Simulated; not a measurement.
# K7ScTa8O24: the cost of one run

All numbers are computed with an electronic-structure code (PAW, plane waves).

## 1. Starting point

40 atoms (7 K, 1 Sc, 8 Ta, 24 O); a = 7.971 Å, b = 7.971 Å, c = 7.971 Å, α = 90.00°, β = 90.00°, γ = 90.00°. All atoms were shaken off their sites by about 0.02 Å along each axis. Defect site 1: (0.500, 0.500, 0.500).

Steps to follow: (2) PBEsol relaxation at the single k point (¼, ¼, ¼), on 1 × NVIDIA H100 80GB HBM3 with 2 threads of AMD EPYC 7R13; (3) HSE06 single point at the single k point (¼, ¼, ¼), on 1 × NVIDIA H100 80GB HBM3 with 2 threads of AMD EPYC 7R13.

## 2. Relaxing the atoms with PBEsol

in.yaml

```yaml
crystal:
  lattice:
    - [7.970878, 0.000000, 0.000000]
    - [0.000000, 7.970878, 0.000000]
    - [0.000000, 0.000000, 7.970878]
  atoms:
    - { symbol: K, position: [0.001666, 0.999204, 0.000263] }
    - { symbol: K, position: [0.000351, 0.004998, 0.500776] }
    - { symbol: K, position: [0.001284, 0.501344, 0.999336] }
    - { symbol: K, position: [0.999359, 0.493039, 0.497282] }
    - { symbol: K, position: [0.500423, 0.999564, 0.997241] }
    - { symbol: K, position: [0.497232, 0.002087, 0.501279] }
    - { symbol: K, position: [0.498566, 0.497247, 0.997164] }
    - { symbol: Sc, position: [0.501503, 0.502336, 0.500222] }
    - { symbol: Ta, position: [0.250933, 0.250994, 0.249571] }
    - { symbol: Ta, position: [0.253454, 0.248684, 0.750400] }
    - { symbol: Ta, position: [0.249150, 0.749521, 0.248367] }
    - { symbol: Ta, position: [0.245819, 0.748780, 0.751327] }
    - { symbol: Ta, position: [0.753946, 0.253356, 0.245088] }
    - { symbol: Ta, position: [0.752422, 0.246662, 0.749994] }
    - { symbol: Ta, position: [0.750169, 0.749444, 0.252482] }
    - { symbol: Ta, position: [0.752813, 0.751371, 0.748884] }
    - { symbol: O, position: [0.250251, 0.254211, 0.996734] }
    - { symbol: O, position: [0.250124, 0.251076, 0.496832] }
    - { symbol: O, position: [0.252171, 0.748428, 0.000024] }
    - { symbol: O, position: [0.249522, 0.746760, 0.502206] }
    - { symbol: O, position: [0.748985, 0.252827, 0.998126] }
    - { symbol: O, position: [0.749553, 0.251059, 0.499471] }
    - { symbol: O, position: [0.749392, 0.748518, 0.997463] }
    - { symbol: O, position: [0.754158, 0.751645, 0.502093] }
    - { symbol: O, position: [0.001945, 0.247550, 0.248516] }
    - { symbol: O, position: [0.999651, 0.248169, 0.750766] }
    - { symbol: O, position: [0.995833, 0.749607, 0.251025] }
    - { symbol: O, position: [0.999847, 0.745594, 0.749326] }
    - { symbol: O, position: [0.497828, 0.249950, 0.248403] }
    - { symbol: O, position: [0.501331, 0.250507, 0.747410] }
    - { symbol: O, position: [0.498653, 0.746802, 0.248089] }
    - { symbol: O, position: [0.495279, 0.753556, 0.752347] }
    - { symbol: O, position: [0.251250, 0.998699, 0.254110] }
    - { symbol: O, position: [0.247337, 0.002186, 0.752413] }
    - { symbol: O, position: [0.249673, 0.497577, 0.245485] }
    - { symbol: O, position: [0.249071, 0.492857, 0.748965] }
    - { symbol: O, position: [0.749469, 0.998451, 0.249233] }
    - { symbol: O, position: [0.747846, 0.998781, 0.748482] }
    - { symbol: O, position: [0.753912, 0.499472, 0.249347] }
    - { symbol: O, position: [0.749329, 0.499467, 0.752339] }
  symmetry: { detect: false }
kpoints:
  mp_grid: { grid: [1, 1, 1], shift: [0.25, 0.25, 0.25] }
hamiltonian:
  xc: pbesol
total_charge: 2
scf:
  occupations: { method: fermi_dirac, width: 0.01 }
relax:
  f_tol: 0.03
  max_steps: 80
  escape_saddle: false
  adjacent_minimum: "off"
output:
  forces: true
  eigenvalues: true
  populations: true
  charged_corrections: { epsilon: 200 }
  write_density: true
  write_potential: true
  elf: true
  volumetric_format: npy
```

Run with:

```
> dft run in.yaml --threads 2 --pin off --max-ram 30400MiB --runs-dir r --events-out ev --progress --plain --backend cuda --devices 0, --max-vram 18GiB
```

Q: Estimate wall time and peak memory on 1 × NVIDIA H100 80GB HBM3 with 2 threads of AMD EPYC 7R13, shared host.

About 39 s, with a peak of 1.3 GiB on the host.
